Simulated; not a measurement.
I need a ladder of methods at one geometry of H8N2Si2, SMILES N[SiH](N)[SiH3]. Use the DFT code, driven from Python. Settings (for the species named): revPBE, cc-pVDZ basis, multiplicity 1. The script varies functional: revpbe, blyp, hf, lc_wpbe, r2scan.

| atom | x (Å) | y (Å) | z (Å) |
| --- | --- | --- | --- |
| N | -1.0880 | 1.2702 | -0.5396 |
| Si | 0.2284 | 0.3767 | -0.2296 |
| N | 0.3156 | 0.8368 | 1.3830 |
| Si | 0.1144 | -1.8899 | -0.6396 |
| H | -0.9021 | 2.2906 | -0.4640 |
| H | -1.8114 | 1.1397 | 0.1857 |
| H | 1.4075 | 1.0077 | -0.9019 |
| H | 1.1383 | 0.3318 | 1.8392 |
| H | 0.6381 | 1.8266 | 1.4916 |
| H | -0.0700 | -2.1844 | -2.0698 |
| H | -1.1608 | -2.4667 | 0.0782 |
| H | 1.2670 | -2.5943 | -0.0991 |

Script `methods_h8n2si2.py`:
```python
# -*- coding: utf-8 -*-
"""H8N2Si2 at several levels of theory."""

from pathlib import Path

import dft as az
from ase import Atoms
import numpy as np

BASIS = "cc-pVDZ"

atoms = Atoms(["N", "Si", "N", "Si", "H", "H", "H", "H", "H", "H", "H", "H"], positions=[
    [-1.088, 1.2702, -0.5396],
    [0.2284, 0.3767, -0.2296],
    [0.3156, 0.8368, 1.383],
    [0.1144, -1.8899, -0.6396],
    [-0.9021, 2.2906, -0.464],
    [-1.8114, 1.1397, 0.1857],
    [1.4075, 1.0077, -0.9019],
    [1.1383, 0.3318, 1.8392],
    [0.6381, 1.8266, 1.4916],
    [-0.07, -2.1844, -2.0698],
    [-1.1608, -2.4667, 0.0782],
    [1.267, -2.5943, -0.0991],
])
mol = az.Crystal.molecule_from_ase(atoms)

calc = mol.calculation().basis(gaussian=BASIS)

print("functional    E (Ha)        dipole (D)   HOMO (eV)  LUMO (eV)")
for name in ["revpbe", "blyp", "hf", "lc_wpbe", "r2scan"]:
    r = calc.functional(name).forces().orbitals().run(threads=1, runs_dir="runs").report
    lines = Path(r["orbitals_path"]).read_text().splitlines()
    field_of = lambda key: [line.split("=")[1].strip() for line in lines if line.startswith(key)]
    orbitals = [(27.211386 * float(e), s, float(n)) for e, s, n in zip(field_of("Ene="), field_of("Spin="), field_of("Occup="))]
    homo = max(e for e, _, n in orbitals if n > 0.5)
    lumo = min(e for e, _, n in orbitals if n < 0.5)
    dipole = 4.803205 * np.linalg.norm(r["charge_distribution"]["dipole_moment_e_ang"])
    print(f"{name:10s} {r['free_energy_ev'] / 27.211386246:14.6f} {dipole:9.3f} {homo:11.3f} {lumo:10.3f}")
```

```console
$ python methods_h8n2si2.py
functional    E (Ha)        dipole (D)   HOMO (eV)  LUMO (eV)
revpbe        -693.127025     1.687      -5.380     -0.467
blyp          -693.215196     1.649      -5.266     -0.376
hf            -691.415584     1.787     -10.434      3.514
lc_wpbe       -693.042286     1.799      -9.700      2.514
r2scan        -693.173037     1.727      -5.762     -0.293
```

Reading the output:
- Total energies depend on the basis set; only differences at equal settings carry meaning.
- The geometry is a force-field or estimated start, not a minimum of this method, and the basis set is short of its limit. A lower total doesn't mark the better method: functionals have no common bound, and MP2 and coupled cluster aren't variational.
- Levels such as HOMO and LUMO are orbital energies: with these approximate functionals they aren't the ionisation energy and electron affinity, and their gap isn't the fundamental gap.
- For Al to Cl the sets with a tight d function, cc-pV(X+d)Z, are usual.
- The whole script took 25 s on 1 thread of Arm Neoverse V1, with other jobs on the host, peak memory 0.27 GiB.

(A comment or docstring line of the script was reworded after the run, the code is as it ran; lines on the test bed's own set-up are left out of the output.)
